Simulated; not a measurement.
# EuCl3 (ReO3 type): the equilibrium volume

At what volume is EuCl3 (ReO3 type) free of pressure? The start comes from a prototype table, not from a measured structure.

Program: an electronic-structure code. Level of theory: DFT PBE, scalar-relativistic, plane waves, PAW. These are calculated values, not measurements.

3 further runs of the same task are left out: 3 that didn't finish. Runs told in other sessions of the task aren't counted.

### Step 1. The system as given

The structure is cubic, space group Pm-3m (No. 221). Conventional cell: a = 5.514 Å, b = 5.514 Å, c = 5.514 Å, α = 90.00°, β = 90.00°, γ = 90.00°. Eu (site symmetry m-3m) is surrounded by 6 Cl at 2.76 Å. Around Cl (site symmetry 4/mmm) lie 2 Eu at 2.76 Å.

Coordinates:

```
CELL_PARAMETERS angstrom
5.51400 0.00000 0.00000
0.00000 5.51400 0.00000
0.00000 0.00000 5.51400
ATOMIC_POSITIONS crystal
Eu 0.00000 0.00000 0.00000
Cl 0.50000 0.00000 0.00000
Cl 0.00000 0.00000 0.50000
Cl 0.00000 0.50000 0.00000
```

The moments start at Eu 6.00 μB.

### Step 2. At the starting volume

input.yaml

```yaml
crystal:
  lattice:
    - [5.514, 0.0, 0.0]
    - [0.0, 5.514, 0.0]
    - [0.0, 0.0, 5.514]
  atoms:
    - { symbol: Eu, position: [0.0, 0.0, 0.0], spin: 6.0 }
    - { symbol: Cl, position: [0.5, 0.0, 0.0] }
    - { symbol: Cl, position: [0.0, 0.0, 0.5] }
    - { symbol: Cl, position: [0.0, 0.5, 0.0] }
basis:
  ecutwfc: 420
  ecutrho_ratio: 4
kpoints:
  mp_grid: { grid: [6, 6, 6] }
hamiltonian:
  xc: pbe
scf:
  occupations: { method: gaussian, width: 0.05 }
output:
  forces: true
  stress: true
  eigenvalues: true
  populations: true
magnetization:
  spin_polarized: true
```

On the command line:

```sh
> dft run input.yaml --threads 2 --pin off --max-ram 2662MiB --backend cpu --events-out ev --progress --plain --runs-dir out
```

What it wrote:

```text
Warning: where an SCF of this run starts from atoms to list the orders of its open shells, Eu (site 0, from 0) starts with 6.32 μB on its 4f shell, in the place of the 6.00 μB that the deck gives it: an open f shell starts with all that it can hold by Hund's first rule. To start from spheres of the given moment, type scf.initial_density.shell_occupations: []
Warning: RAYON_NUM_THREADS=2 ignored (pool sized by the plan → 2); use --threads N
Eu: projections on atomic orbitals take those of the free atom [Kr 4d10] 4f7 5s2 5p6 5d0 6s2, of charge +0.00 (hamiltonian.pseudopotentials.projection_atoms); the dataset's partial waves leave at most 1.0e-3 of an orbital's norm unspanned inside its sphere
Engine: dft, aarch64-unknown-linux-gnu
Pseudopotentials: kind: paw
Pseudopotential: Eu, paw, valence charge 17, recommended cutoff 420 eV (normal), Eu.paw
Pseudopotential: Cl, paw, valence charge 7, recommended cutoff 420 eV (normal), Cl.paw
Functional definition: PBE
  parameter kappa = 0.804
  parameter beta = 0.06672455060314922
  exchange = pbe_x(kappa = kappa, mu = beta*pi^2/3)
  correlation = pbe_c(beta = beta)
Crystal: 4 atoms, lattice volume = 167.649 Å³
Basis set: ecut = 420 eV, 3239 PW (Γ), exchange–correlation on 80×80×80 points (8 copies of the dense FFT grid, shifted against one another)
Bands: 27, of which v1, the nominal top of the filled ones, is band 19 counted from 1 (18 counted from 0)
Symmetry: 48 space group operations
Space group: Pm-3m (ITA 221), of the structure as read, at distance tolerance 5.5e-5 Å
Magnetic group: BNS 221.92 (UNI 1594), of the structure as read, at distance tolerance 5.5e-5 Å
k-points: 20 of 216
Non-local potential: Eu, projectors of the file, l = 0: 3, l = 1: 2, l = 2: 2, l = 3: 3
Non-local potential: Cl, projectors of the file, l = 0: 2, l = 1: 2, l = 2: 2
PAW form: soft (Blöchl's): semilocal exchange-correlation on the pseudo side does not see the compensation charge
PAW one-centre angular grid: Eu, 590 points (default); XC on 64 Gauss nodes
PAW one-centre angular grid: Cl, 110 points (default); XC on 64 Gauss nodes
Initial density: superposition of atomic densities (chi_scale 0.1, normalization cell)
Starting moments: Σ|m| = 6 μB on 1 of 4 sites
Initial wavefunctions: pseudopotential atomic-orbital guess
Functional: x = pbe(κ = 0.804, μ = 0.2195149727645171), c = pbe(β = 0.06672455060314922)
SCF iter   1: F=—  HF=-12012.773031 eV  |F-HF|=—  |Δ(HF+E_count)|=         —  Δρ=1.55e-2 (↑1.25e-2 ↓1.55e-2)  dr2=1.79e0  dr2_m=9.43e-2  M=6.000 μB ∫|m|=6.445 μB  β_m=0.30  ethr=3.10e-3  ⟨swp⟩=6.9  Hψ=4615  notcnv=0
Mixer restart at iter 1: flushing history
preconditioner: auto → none  [metal: Δε(μ)=0.028 eV  Ē_g=10.841 eV  σ=0.050 eV  W_gap=0.31  n_scr=26 (ndim 8)  ℏωp=17.2 eV  f_vac=0.267  D(μ)=9.48/eV (n_scr^D=80)  sad-step TF]
SCF iter   2: F=—  HF=-12012.598996 eV  |F-HF|=—  |Δ(HF+E_count)|=   1.74e-1  Δρ=1.10e-2 (↑8.92e-3 ↓1.10e-2)  dr2=8.56e-1  dr2_m=5.40e-2  M=6.000 μB ∫|m|=6.491 μB  β_m=0.64  ethr=3.10e-3  ⟨swp⟩=1.1  Hψ=1406  notcnv=0  defer=10
SCF iter   3: F=—  HF=-12012.547886 eV  |F-HF|=—  |Δ(HF+E_count)|=   5.11e-2  Δρ=1.53e-3 (↑1.35e-3 ↓1.53e-3)  dr2=1.46e-2  dr2_m=3.57e-4  M=6.000 μB ∫|m|=6.589 μB  β_m=0.67  ethr=2.25e-3  ⟨swp⟩=2.5  Hψ=1886  notcnv=0  defer=79
SCF iter   4: F=—  HF=-12012.555454 eV  |F-HF|=—  |Δ(HF+E_count)|=         —  Δρ=3.48e-3 (↑3.48e-3 ↓5.07e-4)  dr2=2.31e-2  dr2_m=4.39e-3  M=6.000 μB ∫|m|=6.665 μB  β_m=0.67  ethr=3.84e-5  ⟨swp⟩=3.1  Hψ=2440  notcnv=0  defer=79
Mixer restart at iter 4: flushing history
SCF iter   5: F=—  HF=-12012.584151 eV  |F-HF|=—  |Δ(HF+E_count)|=   2.87e-2  Δρ=2.03e-3 (↑2.03e-3 ↓7.55e-4)  dr2=1.34e-2  dr2_m=8.95e-4  M=6.000 μB ∫|m|=6.634 μB  β_m=0.53  ethr=3.84e-5  ⟨swp⟩=3.0  Hψ=2620  notcnv=0  defer=79
SCF iter   6: F=—  HF=-12012.573962 eV  |F-HF|=—  |Δ(HF+E_count)|=   1.02e-2  Δρ=1.26e-3 (↑1.26e-3 ↓1.76e-4)  dr2=2.39e-3  dr2_m=6.93e-4  M=6.000 μB ∫|m|=6.673 μB  β_m=0.74  ethr=3.53e-5  ⟨swp⟩=3.0  Hψ=2365  notcnv=0  defer=80
SCF iter   7: F=—  HF=-12012.581281 eV  |F-HF|=—  |Δ(HF+E_count)|=   7.32e-3  Δρ=5.33e-4 (↑5.33e-4 ↓1.35e-4)  dr2=3.91e-4  dr2_m=1.21e-4  M=6.000 μB ∫|m|=6.697 μB  β_m=0.73  ethr=6.30e-6  ⟨swp⟩=2.5  Hψ=2107  notcnv=0  defer=79
SCF iter   8: F=—  HF=-12012.582015 eV  |F-HF|=—  |Δ(HF+E_count)|=   7.35e-4  Δρ=1.90e-4 (↑1.90e-4 ↓3.32e-5)  dr2=8.06e-5  dr2_m=1.37e-5  M=6.000 μB ∫|m|=6.705 μB  β_m=0.71  ethr=1.03e-6  ⟨swp⟩=2.1  Hψ=2000  notcnv=0  defer=79
SCF iter   9: F=—  HF=-12012.580454 eV  |F-HF|=—  |Δ(HF+E_count)|=   1.56e-3  Δρ=4.69e-5 (↑4.69e-5 ↓7.51e-6)  dr2=2.87e-6  dr2_m=9.92e-7  M=6.000 μB ∫|m|=6.708 μB  β_m=0.83  ethr=2.12e-7  ⟨swp⟩=2.7  Hψ=1895  notcnv=0  defer=79
SCF iter  10: F=—  HF=-12012.580462 eV  |F-HF|=—  |Δ(HF+E_count)|=   7.11e-6  Δρ=4.04e-6 (↑4.04e-6 ↓2.53e-6)  dr2=2.25e-8  dr2_m=1.05e-8  M=6.000 μB ∫|m|=6.708 μB  β_m=0.88  ethr=7.55e-9  ⟨swp⟩=2.8  Hψ=1853  notcnv=0  defer=79
SCF iter  11: F=—  HF=-12012.580462 eV  |F-HF|=—  |Δ(HF+E_count)|=   3.48e-8  Δρ=1.46e-6 (↑1.46e-6 ↓3.87e-7)  dr2=2.56e-9  dr2_m=1.02e-9  M=6.000 μB ∫|m|=6.708 μB  β_m=0.88  ethr=5.92e-11  ⟨swp⟩=2.5  Hψ=1947  notcnv=0  defer=79
iter 12 met the thresholds in force, and the SCF goes on: an eigenvalue changes by 0.87 meV, over its tolerance of 0.50 meV (output.eigenvalues, Limitations)
SCF iter  12: F=-12012.580462 eV  HF=-12012.580462 eV  |F-HF|=1.96e-8  |Δ(HF+E_count)|=   7.07e-9  Δρ=3.10e-6 (↑3.10e-6 ↓1.24e-7)  dr2=1.93e-8  dr2_m=3.53e-9  M=6.000 μB ∫|m|=6.708 μB  β_m=0.93  ethr=6.73e-12  ⟨swp⟩=6.4  Hψ=4323  notcnv=0
SCF iter  13: F=-12012.580462 eV  HF=-12012.580462 eV  |F-HF|=1.98e-10  |Δ(HF+E_count)|=   1.36e-9  Δρ=3.05e-7 (↑3.05e-7 ↓2.04e-8)  dr2=2.06e-10  dr2_m=3.40e-11  M=6.000 μB ∫|m|=6.708 μB  ethr=6.73e-12  ⟨swp⟩=1.5  Hψ=2931  notcnv=0
SCF 1 converged in 13 iterations: F = -12012.580462 eV  dr2 = 2.06e-10
SCF converged after 13 iterations
an eigenvalue changed by more than its tolerance at an iteration that met the thresholds in force, so the SCF went on 1 time: the last check found none over its tolerance
Magnetization: 6.0000 μB (22.0000 up, 16.0000 down)
Absolute magnetization: 6.7084 μB (∫|ρ↑−ρ↓|, with the PAW one-centre terms)
Spin contamination: 0.2433 ħ² per cell (⟨S²⟩ above its minimum at these occupations)
Per-site moments (μB) at R_I (Å): [(6.2495669720220315, 1.1372625), (-0.10695804304838645, 1.1372625), (-0.1069580430483863, 1.1372625), (-0.10695804304838599, 1.1372625)]
Free energy (F): -12012.580462 eV
Harris-Foulkes:  -12012.580462 eV  (|F-HF|=1.98e-10)
Internal energy: -12012.573283 eV  (E = F + TS)
E sigma→0 (E₀):  -12012.576873 eV
Entropy (-TS):   -0.007178 eV (-1.795 meV/atom)
Fermi energy:    -0.444480 eV
--- Per-component energies (eV) ---
  E_band       = -303.687584
  E_kinetic    = 840.957345
  E_local      = -4296.128901  (includes V_loc(G=0)·N_el)
  E_nonlocal   = 532.407699
  E_hartree    = 1692.981078
  E_xc         = -502.943790
  E_vxc        = -574.109694  (∫ρ·V_xc dr)
  E_paw        = -8351.513137  (= ΣΔE_a)
  E_vpaw       = -192.775603  (= ΣTr[D̂ρ^β])
  E_aug_tail   = 0.000270  (compensation charges beyond the density's cutoff)
  E_ewald      = -1928.333848
  E_smearing   = -0.007178  (= −TS)
  E_closure    = -0.000000  (closes the sum)
  Σ components = -12012.580462   (vs F -12012.580462, Δ=0.00e0)
--- Forces (eV/Å), atoms counted from 1 ---
  atom   1  Eu    -0.00000000     0.00000000    -0.00000000
  atom   2  Cl     0.00000000    -0.00000000    -0.00000000
  atom   3  Cl     0.00000000     0.00000000     0.00000000
  atom   4  Cl     0.00000000     0.00000000    -0.00000000
  max |Σ_I F_I| component: 1.05e-29 eV/Å
--- Stress (GPa, compression-positive) ---
       -1.149644      -0.000000       0.000000
       -0.000000      -1.149644       0.000000
        0.000000       0.000000      -1.149644
  P = ⅓ Tr σ = -1.1496 GPa (-11.496 kbar)
--- Band table (eV; the first three rows and the last of 40) ---
  k-point 0 ↑: bands = ["-40.9759", "-19.5046", "-19.5046", "-19.5046", "-13.4423", "-13.2206", "-13.2206", "-2.0465", "-2.0465", "-2.0465", "-1.3466", "-1.3466", "-1.3466", "-1.2627", "-1.2627", "-1.2627", "-0.7240", "-0.5289", "-0.5289", "-0.5289", "-0.1849", "-0.1849", "-0.1849", "3.9555", "3.9555", "3.9555", "5.2644"]
  k-point 1 ↑: bands = ["-40.9758", "-19.5218", "-19.5044", "-19.5044", "-13.4121", "-13.2201", "-13.1772", "-2.2676", "-2.0348", "-2.0348", "-1.3748", "-1.3437", "-1.3437", "-1.2729", "-1.2672", "-1.2672", "-0.7243", "-0.5842", "-0.5842", "-0.5354", "-0.3655", "-0.2165", "-0.2165", "3.9652", "4.2032", "4.2032", "5.2934"]
  k-point 2 ↑: bands = ["-40.9757", "-19.5558", "-19.5040", "-19.5040", "-13.3776", "-13.2192", "-13.0609", "-2.7368", "-2.0088", "-2.0088", "-1.4282", "-1.3339", "-1.3339", "-1.2935", "-1.2822", "-1.2822", "-0.7247", "-0.7075", "-0.7075", "-0.5695", "-0.5477", "-0.2527", "-0.2527", "3.9849", "4.7382", "4.7382", "5.3024"]
  k-point 19 ↓: bands = ["-38.1493", "-17.6019", "-17.6019", "-17.6019", "-12.9732", "-12.9732", "-12.9732", "-3.3188", "-2.7618", "-2.7618", "-2.0397", "-2.0397", "-2.0397", "-0.6346", "-0.6346", "-0.6346", "3.5754", "3.5754", "3.5754", "3.7799", "3.7799", "3.7799", "3.8574", "6.8852", "6.8852", "6.8852", "7.3389"]
--- Löwdin populations: 4 sites ---
  site symbol       q [e]    m [muB]
     0     Eu     16.2899     6.3541
     1     Cl      7.2042    -0.1298
     2     Cl      7.2042    -0.1298
     3     Cl      7.2042    -0.1298
  spilling = 0.002569 (of n_electrons = 38.000000)
```

Run time: 9.7 s. Hardware: 2 threads of Arm Neoverse V2, shared host; peak memory 0.5 GiB.

Read off: volume 41.912 Å³/atom, pressure -1.15 GPa, metallic, spin moments in the atoms' spheres Eu 6.25; Cl -0.11 μB.

### Step 3. Volume 41.591 Å³/atom

input.yaml: that of step 2 with these lines changed.

```diff
@@ -2,7 +2,7 @@
   lattice:
-    - [5.514, 0.0, 0.0]
-    - [0.0, 5.514, 0.0]
-    - [0.0, 0.0, 5.514]
+    - [5.4998768857, 0.0, 0.0]
+    - [0.0, 5.4998768857, 0.0]
+    - [0.0, 0.0, 5.4998768857]
   atoms:
-    - { symbol: Eu, position: [0.0, 0.0, 0.0], spin: 6.0 }
+    - { symbol: Eu, position: [0.0, 0.0, 0.0], spin: 6.87 }
     - { symbol: Cl, position: [0.5, 0.0, 0.0] }
```

On the command line:

```sh
> dft run input.yaml --threads 2 --pin off --max-ram 2662MiB --backend cpu --events-out ev --progress --plain --runs-dir out
```

What it wrote:

```text
Warning: RAYON_NUM_THREADS=2 ignored (pool sized by the plan → 2); use --threads N
Eu: projections on atomic orbitals take those of the free atom [Kr 4d10] 4f7 5s2 5p6 5d0 6s2, of charge +0.00 (hamiltonian.pseudopotentials.projection_atoms); the dataset's partial waves leave at most 1.0e-3 of an orbital's norm unspanned inside its sphere
[... 9 set-up lines as earlier in the session ...]
Crystal: 4 atoms, lattice volume = 166.364 Å³
Basis set: ecut = 420 eV, 3239 PW (Γ), exchange–correlation on 80×80×80 points (8 copies of the dense FFT grid, shifted against one another)
Bands: 27, of which v1, the nominal top of the filled ones, is band 19 counted from 1 (18 counted from 0)
[... 2 set-up lines as earlier in the session ...]
Magnetic group: BNS 221.92 (UNI 1594), of the structure as read, at distance tolerance 5.5e-5 Å
k-points: 20 of 216
[... 6 set-up lines as earlier in the session ...]
Starting moments: Σ|m| = 6.87 μB on 1 of 4 sites
[... 2 set-up lines as earlier in the session ...]
SCF iter   1: F=—  HF=-12012.742625 eV  |F-HF|=—  |Δ(HF+E_count)|=         —  Δρ=1.57e-2 (↑1.37e-2 ↓1.57e-2)  dr2=1.77e0  dr2_m=1.20e-1  M=6.000 μB ∫|m|=6.498 μB  β_m=0.30  ethr=3.10e-3  ⟨swp⟩=6.6  Hψ=4502  notcnv=0
Mixer restart at iter 1: flushing history
preconditioner: auto → none  [metal: Δε(μ)=0.029 eV  Ē_g=10.874 eV  σ=0.050 eV  W_gap=0.31  n_scr=26 (ndim 8)  ℏωp=17.3 eV  f_vac=0.264  D(μ)=9.11/eV (n_scr^D=80)  sad-step TF]
SCF iter   2: F=—  HF=-12012.588749 eV  |F-HF|=—  |Δ(HF+E_count)|=   1.54e-1  Δρ=1.11e-2 (↑9.76e-3 ↓1.11e-2)  dr2=8.39e-1  dr2_m=6.62e-2  M=6.000 μB ∫|m|=6.536 μB  β_m=0.63  ethr=3.10e-3  ⟨swp⟩=1.2  Hψ=1414  notcnv=0  defer=15
SCF iter   3: F=—  HF=-12012.560212 eV  |F-HF|=—  |Δ(HF+E_count)|=   2.85e-2  Δρ=1.61e-3 (↑1.56e-3 ↓1.61e-3)  dr2=1.84e-2  dr2_m=1.52e-4  M=6.000 μB ∫|m|=6.589 μB  β_m=0.64  ethr=2.21e-3  ⟨swp⟩=2.5  Hψ=1879  notcnv=0  defer=79
SCF iter   4: F=—  HF=-12012.562194 eV  |F-HF|=—  |Δ(HF+E_count)|=         —  Δρ=3.37e-3 (↑3.37e-3 ↓5.61e-4)  dr2=2.06e-2  dr2_m=4.14e-3  M=6.000 μB ∫|m|=6.656 μB  β_m=0.64  ethr=4.85e-5  ⟨swp⟩=3.1  Hψ=2498  notcnv=0  defer=79
Mixer restart at iter 4: flushing history
SCF iter   5: F=—  HF=-12012.589297 eV  |F-HF|=—  |Δ(HF+E_count)|=   2.71e-2  Δρ=1.63e-3 (↑1.63e-3 ↓6.65e-4)  dr2=9.02e-3  dr2_m=5.14e-4  M=6.000 μB ∫|m|=6.628 μB  β_m=0.52  ethr=4.85e-5  ⟨swp⟩=3.0  Hψ=2530  notcnv=0  defer=79
SCF iter   6: F=—  HF=-12012.581315 eV  |F-HF|=—  |Δ(HF+E_count)|=   7.98e-3  Δρ=1.26e-3 (↑1.26e-3 ↓1.89e-4)  dr2=2.41e-3  dr2_m=6.80e-4  M=6.000 μB ∫|m|=6.663 μB  β_m=0.70  ethr=2.37e-5  ⟨swp⟩=2.8  Hψ=2329  notcnv=0  defer=80
SCF iter   7: F=—  HF=-12012.588412 eV  |F-HF|=—  |Δ(HF+E_count)|=   7.10e-3  Δρ=6.48e-4 (↑6.48e-4 ↓1.45e-4)  dr2=5.58e-4  dr2_m=1.78e-4  M=6.000 μB ∫|m|=6.684 μB  β_m=0.70  ethr=6.34e-6  ⟨swp⟩=2.5  Hψ=2055  notcnv=0  defer=79
SCF iter   8: F=—  HF=-12012.589507 eV  |F-HF|=—  |Δ(HF+E_count)|=   1.10e-3  Δρ=2.58e-4 (↑2.58e-4 ↓2.90e-5)  dr2=1.23e-4  dr2_m=2.64e-5  M=6.000 μB ∫|m|=6.693 μB  β_m=0.73  ethr=1.47e-6  ⟨swp⟩=2.0  Hψ=1992  notcnv=0  defer=79
SCF iter   9: F=—  HF=-12012.589710 eV  |F-HF|=—  |Δ(HF+E_count)|=   2.03e-4  Δρ=5.31e-5 (↑5.31e-5 ↓8.71e-6)  dr2=3.85e-6  dr2_m=1.20e-6  M=6.000 μB ∫|m|=6.697 μB  β_m=0.80  ethr=3.24e-7  ⟨swp⟩=2.7  Hψ=2035  notcnv=0  defer=79
SCF iter  10: F=—  HF=-12012.589046 eV  |F-HF|=—  |Δ(HF+E_count)|=   6.64e-4  Δρ=6.00e-6 (↑6.00e-6 ↓4.64e-6)  dr2=4.89e-8  dr2_m=3.27e-8  M=6.000 μB ∫|m|=6.698 μB  β_m=0.90  ethr=1.01e-8  ⟨swp⟩=2.7  Hψ=1990  notcnv=0  defer=79
SCF iter  11: F=—  HF=-12012.589046 eV  |F-HF|=—  |Δ(HF+E_count)|=   4.58e-7  Δρ=1.28e-6 (↑1.28e-6 ↓1.07e-6)  dr2=1.23e-8  dr2_m=1.19e-9  M=6.000 μB ∫|m|=6.697 μB  β_m=0.88  ethr=1.29e-10  ⟨swp⟩=2.8  Hψ=1967  notcnv=0  defer=79
SCF iter  12: F=-12012.589046 eV  HF=-12012.589046 eV  |F-HF|=4.91e-10  |Δ(HF+E_count)|=  1.26e-10  Δρ=3.72e-7 (↑3.72e-7 ↓1.97e-7)  dr2=1.45e-10  dr2_m=8.14e-11  M=6.000 μB ∫|m|=6.697 μB  ethr=3.23e-11  ⟨swp⟩=7.2  Hψ=4672  notcnv=0
SCF 1 converged in 12 iterations: F = -12012.589046 eV  dr2 = 1.45e-10
SCF converged after 12 iterations
Magnetization: 6.0000 μB (22.0000 up, 16.0000 down)
Absolute magnetization: 6.6975 μB (∫|ρ↑−ρ↓|, with the PAW one-centre terms)
Spin contamination: 0.2380 ħ² per cell (⟨S²⟩ above its minimum at these occupations)
Per-site moments (μB) at R_I (Å): [(6.243267473651866, 1.1343496076756252), (-0.10534130055506712, 1.1343496076756252), (-0.10534130055506877, 1.1343496076756252), (-0.1053413005550686, 1.1343496076756252)]
Free energy (F): -12012.589046 eV
Harris-Foulkes:  -12012.589046 eV  (|F-HF|=4.91e-10)
Internal energy: -12012.582178 eV  (E = F + TS)
E sigma→0 (E₀):  -12012.585612 eV
Entropy (-TS):   -0.006868 eV (-1.717 meV/atom)
Fermi energy:    -0.384084 eV
--- Per-component energies (eV) ---
  E_band       = -301.808775
  E_kinetic    = 841.408876
  E_local      = -4288.237465  (includes V_loc(G=0)·N_el)
  E_nonlocal   = 532.104718
  E_hartree    = 1689.926023
  E_xc         = -503.132435
  E_vxc        = -574.360720  (∫ρ·V_xc dr)
  E_paw        = -8351.366554  (= ΣΔE_a)
  E_vpaw       = -192.576343  (= ΣTr[D̂ρ^β])
  E_aug_tail   = 0.000268  (compensation charges beyond the density's cutoff)
  E_ewald      = -1933.285609
  E_smearing   = -0.006868  (= −TS)
  E_closure    = 0.000000  (closes the sum)
  Σ components = -12012.589046   (vs F -12012.589046, Δ=0.00e0)
--- Forces (eV/Å), atoms counted from 1 ---
  atom   1  Eu    -0.00000000     0.00000000     0.00000000
  atom   2  Cl     0.00000000    -0.00000000     0.00000000
  atom   3  Cl     0.00000000    -0.00000000    -0.00000000
  atom   4  Cl     0.00000000     0.00000000     0.00000000
  max |Σ_I F_I| component: 7.10e-30 eV/Å
--- Stress (GPa, compression-positive) ---
       -0.992753       0.000000       0.000000
        0.000000      -0.992753       0.000000
        0.000000       0.000000      -0.992753
  P = ⅓ Tr σ = -0.9928 GPa (-9.928 kbar)
--- Band table (eV; the first three rows and the last of 40) ---
  k-point 0 ↑: bands = ["-40.9087", "-19.4408", "-19.4408", "-19.4408", "-13.4050", "-13.1799", "-13.1799", "-1.9988", "-1.9988", "-1.9988", "-1.3033", "-1.3033", "-1.3033", "-1.2171", "-1.2171", "-1.2171", "-0.6651", "-0.4717", "-0.4717", "-0.4717", "-0.1206", "-0.1206", "-0.1206", "4.0060", "4.0060", "4.0060", "5.3400"]
  k-point 1 ↑: bands = ["-40.9087", "-19.4589", "-19.4407", "-19.4407", "-13.3741", "-13.1794", "-13.1349", "-2.2231", "-1.9869", "-1.9869", "-1.3325", "-1.3008", "-1.3008", "-1.2276", "-1.2222", "-1.2222", "-0.6653", "-0.5274", "-0.5274", "-0.4782", "-0.3039", "-0.1525", "-0.1525", "4.0159", "4.2577", "4.2577", "5.3695"]
  k-point 2 ↑: bands = ["-40.9086", "-19.4942", "-19.4403", "-19.4403", "-13.3392", "-13.1785", "-13.0142", "-2.6998", "-1.9604", "-1.9604", "-1.3875", "-1.2926", "-1.2926", "-1.2489", "-1.2384", "-1.2384", "-0.6658", "-0.6506", "-0.6506", "-0.5101", "-0.4905", "-0.1892", "-0.1892", "4.0359", "4.8016", "4.8016", "5.3786"]
  k-point 19 ↓: bands = ["-38.0851", "-17.5478", "-17.5478", "-17.5478", "-12.9178", "-12.9178", "-12.9178", "-3.2827", "-2.7288", "-2.7288", "-2.0072", "-2.0072", "-2.0072", "-0.5812", "-0.5812", "-0.5812", "3.6282", "3.6282", "3.6282", "3.8350", "3.8350", "3.8350", "3.9131", "6.9697", "6.9697", "6.9697", "7.3855"]
--- Löwdin populations: 4 sites ---
  site symbol       q [e]    m [muB]
     0     Eu     16.2995     6.3485
     1     Cl      7.2009    -0.1280
     2     Cl      7.2009    -0.1280
     3     Cl      7.2009    -0.1280
  spilling = 0.002577 (of n_electrons = 38.000000)
```

Run time: 8.4 s. Hardware: 2 threads of Arm Neoverse V2, shared host; peak memory 0.49 GiB.

Result: volume 41.591 Å³/atom, pressure -0.99 GPa, no gap, spin moments in the atoms' spheres Eu 6.24; Cl -0.11 μB.

[end of part 1 of 2]
